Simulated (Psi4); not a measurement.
**InH2F (SMILES [H][In]([H])[F]) at wB97X/def2-SVPD (core potential)**

Aim: the vertical singlet–triplet gap of InH2F at wB97X/def2-SVPD (core potential), from 2 runs. 

The results are computed with Psi4 1.11.

## (1) The molecule

InH2F has 4 atoms, charge 0, and is taken as a singlet. SMILES: `[H][In]([H])[F]`. Geometry: a GFN2-xTB relaxation, a rough one for these elements and not checked as a minimum.

Bond lengths: In1–F4 1.946 Å, In1–H2 1.693 Å, In1–H3 1.691 Å. Angles: H2–In1–F4 114.4°, H3–In1–F4 114.5°, H2–In1–H3 131.1°.

## (2) Energy and forces at wB97X/def2-SVPD (core potential)

job.json

```json
{
 "schema_name": "qcschema_input",
 "schema_version": 1,
 "molecule": {
  "schema_name": "qcschema_molecule",
  "schema_version": 2,
  "symbols": ["In", "H", "H", "F"],
  "geometry": [0.13073125, 0.22172157, -0.00035905, 3.30928839, -0.1394051, 0.02566248, -1.68457746, 2.85223923, -0.03564023, -1.75544219, -2.9345746, 0.0103179],
  "molecular_charge": 0,
  "molecular_multiplicity": 1,
  "fix_symmetry": "c1",
  "fix_com": true,
  "fix_orientation": true
 },
 "driver": "gradient",
 "model": {
  "method": "wb97x",
  "basis": "def2-SVPD"
 },
 "keywords": {
  "reference": "rks",
  "puream": true,
  "e_convergence": 1e-09,
  "d_convergence": 1e-08,
  "scf_type": "pk",
  "dft_radial_points": 99,
  "dft_spherical_points": 590
 }
}
```

Launch:

```sh
$ psi4 --qcschema job.json -n 1 --memory 1600MB
```

stdout:

```text
[...]
    !!!  WARNING: ECP capability is in beta. Please check occupations closely.  !!!
[...]
  Running in c1 symmetry.
[...]
  Nuclear repulsion =   67.818386842361534
[...]
  Multiplicity = 1
[...]
  Nalpha       = 16
  Nbeta        = 16
[...]
    Number of basis functions: 71
[...]
   @RKS iter   1:  -290.99814010721536   -1.26369e+00   8.03156e-03 ADIIS/DIIS
[...]
   @RKS iter  10:  -291.12222651768798   -3.58114e-12   4.14098e-09 DIIS
[...]
    Orbital Energies [Eh]
    ---------------------
    Doubly Occupied:
       1A    -24.682135     2A     -4.805702     3A     -3.223551
       4A     -3.211149     5A     -3.209241     6A     -1.200057
       7A     -0.911502     8A     -0.905703     9A     -0.903134
      10A     -0.901196    11A     -0.895579    12A     -0.566169
      13A     -0.478046    14A     -0.470748    15A     -0.462314
      16A     -0.407300
[...]
  @RKS Final Energy:  -291.12222651768798
   => Energetics <=
    Nuclear Repulsion Energy =             67.8183868423615337
    One-Electron Energy =                -610.8036799778634531
    Two-Electron Energy =                 271.3289686880233376
    DFT Exchange-Correlation Energy =     -19.4659020702093741
    Empirical Dispersion Energy =           0.0000000000000000
    VV10 Nonlocal Energy =                  0.0000000000000000
    Total Energy =                       -291.1222265176879773
[...]
 Multipole Moments:
 ------------------------------------------------------------------------------------
     Multipole            Electronic (a.u.)      Nuclear  (a.u.)        Total (a.u.)
 ------------------------------------------------------------------------------------
 L = 1.  Multiply by 2.5417464519 to convert [e a0] to [Debye]
 Dipole X            :         12.0147093          -11.4289125            0.5857968
 Dipole Y            :         20.0271257          -19.0421843            0.9849414
 Dipole Z            :         -0.0782909            0.0753433           -0.0029476
 Magnitude           :                                                    1.1459826
[...]
  -Total Gradient:
     Atom            X                  Y                   Z
    ------   -----------------  -----------------  -----------------
       1       -0.008802110926    -0.013940930153     0.000066795197
       2       -0.004069515350     0.003044314762    -0.000063590901
       3        0.004854909672    -0.002438137099     0.000047118713
       4        0.008558763711     0.014249324794    -0.000053987807
[...]
```

The result, in JSON:

```text
{
 "driver": "gradient",
 "model": {
  "method": "wb97x",
  "basis": "def2-SVPD"
 },
 "success": true,
 "return_result": [-0.008802110925525537, -0.013940930153452928, 6.679519703966152e-05, -0.00406951535013006, 0.003044314761566363, -6.359090053955057e-05, 0.00485490967195315, -0.002438137098862314, 4.711871343882502e-05, 0.008558763710768396, 0.014249324793764048, -5.398780712553047e-05],
 "properties": {
  "calcinfo_nbasis": 71,
  "calcinfo_nmo": 71,
  "calcinfo_nalpha": 16,
  "calcinfo_nbeta": 16,
  "calcinfo_natom": 4,
  "nuclear_repulsion_energy": 67.81838684236153,
  "return_energy": -291.122226517688,
  "return_gradient": [-0.008802110925525537, -0.013940930153452928, 6.679519703966152e-05, -0.00406951535013006, 0.003044314761566363, -6.359090053955057e-05, 0.00485490967195315, -0.002438137098862314, 4.711871343882502e-05, 0.008558763710768396, 0.014249324793764048, -5.398780712553047e-05],
  "scf_one_electron_energy": -610.8036799778635,
  "scf_two_electron_energy": 271.32896868802334,
  "scf_xc_energy": -19.465902070209374,
  "scf_dipole_moment": [0.5857967597197682, 0.9849414241609367, -0.002947611026906674],
  "scf_total_energy": -291.122226517688,
  "scf_total_gradient": [-0.008802110925525537, -0.013940930153452928, 6.679519703966152e-05, -0.00406951535013006, 0.003044314761566363, -6.359090053955057e-05, 0.00485490967195315, -0.002438137098862314, 4.711871343882502e-05, 0.008558763710768396, 0.014249324793764048, -5.398780712553047e-05],
  "scf_iterations": 10
 }
}
```

Wall time 16 s (1 thread of Intel Xeon Platinum 8259CL at 2.50GHz (Skylake/Cascade Lake), shared host); peak memory 0.71 GiB.

## (3) The triplet, same level

fh2in.in

```
memory 1600 mb

molecule molecule1 {
  0 3
  In     0.069180     0.117330    -0.000190
  H      1.751200    -0.073770     0.013580
  H     -0.891440     1.509340    -0.018860
  F     -0.928940    -1.552910     0.005460
  units angstrom
  symmetry c1
  no_reorient
  no_com
}

set basis def2-SVPD
set reference uks
set puream true
set e_convergence 1e-09
set d_convergence 1e-08
set scf_type pk
set dft_radial_points 99
set dft_spherical_points 590
set maxiter 200

result, w = gradient("wb97x", return_wfn=True)
oeprop(w, "DIPOLE", "MULLIKEN_CHARGES", "WIBERG_LOWDIN_INDICES")
```

Launch:

```sh
$ psi4 fh2in.in fh2in.out -n 1
```

fh2in.out (excerpt; [...] marks lines left out):

```text
[...]
    !!!  WARNING: ECP capability is in beta. Please check occupations closely.  !!!
[...]
  Running in c1 symmetry.
[...]
  Nuclear repulsion =   67.818386914689327
[...]
  Multiplicity = 3
[...]
  Nalpha       = 17
  Nbeta        = 15
[...]
    Number of basis functions: 71
[...]
   @UKS iter   1:  -290.77739612334796   -1.02323e+00   8.03929e-03 DIIS/ADIIS
[...]
   @UKS iter  20:  -290.91549115129902   -3.12639e-12   2.80283e-09 DIIS
[...]
   @S^2 Observed:                2.019581351E+00
[...]
  @UKS Final Energy:  -290.91549115129902
   => Energetics <=
    Nuclear Repulsion Energy =             67.8183869146893272
    One-Electron Energy =                -610.0585972333642530
    Two-Electron Energy =                 270.7100200777172745
    DFT Exchange-Correlation Energy =     -19.3853009103413463
    Empirical Dispersion Energy =           0.0000000000000000
    VV10 Nonlocal Energy =                  0.0000000000000000
    Total Energy =                       -290.9154911512990225
[...]
  -Total Gradient:
     Atom            X                  Y                   Z
    ------   -----------------  -----------------  -----------------
       1        0.006939314849     0.011461270411    -0.000270944393
       2       -0.014968604836    -0.006550806732     0.000027653159
       3        0.001242710656    -0.016397296352     0.000227915529
       4        0.007452709970     0.012613823077     0.000014898135
[...]
 Multipole Moments:
 ------------------------------------------------------------------------------------
     Multipole            Electronic (a.u.)      Nuclear  (a.u.)        Total (a.u.)
 ------------------------------------------------------------------------------------
 L = 1.  Multiply by 2.5417464519 to convert [e a0] to [Debye]
 Dipole X            :         12.0378503          -11.4289124            0.6089379
 Dipole Y            :         20.0534787          -19.0421844            1.0112943
 Dipole Z            :         -0.0822153            0.0753434           -0.0068719
 Magnitude           :                                                    1.1804952
[...]
  Mulliken Charges: (a.u.)
   Center  Symbol    Alpha    Beta     Spin     Total
       1    IN    10.91984  9.88634  1.03350  0.19382
       2     H     0.62916  0.19226  0.43690  0.17858
       3     H     0.62733  0.19430  0.43303  0.17838
[...]
```

It took 30 s on 1 thread of Intel Xeon Platinum 8259CL at 2.50GHz (Skylake/Cascade Lake), shared host; peak memory 0.71 GiB.

## (4) Outcome

At wB97X/def2-SVPD (core potential):

| quantity | value |
| --- | --- |
| singlet: total energy | -291.12223 Eh |
| singlet: dipole moment | 2.91 D |
| singlet: HOMO energy | -11.08 eV |
| singlet: LUMO energy | -0.05 eV |
| singlet: HOMO–LUMO gap | 11.03 eV |
| singlet: largest force on an atom | 0.855 eV/Å |
| triplet: total energy | -290.91549 Eh |
| triplet: dipole moment | 3.00 D |
| triplet: HOMO energy (highest over α and β) | -5.67 eV |
| triplet: ⟨S²⟩ | 2.020 |
| triplet: largest force on an atom | 0.846 eV/Å |
| vertical energy of the triplet above the singlet | 5.626 eV |

At this shape the triplet lies 5.63 eV (543 kJ/mol) above the singlet. The largest force (singlet) is 0.85 eV/Å: the shape isn't a stationary point for this species at this level. Mulliken charges (triplet) run from -0.55 on F4 to +0.19 on In1; in a basis this large or diffuse they mean little.
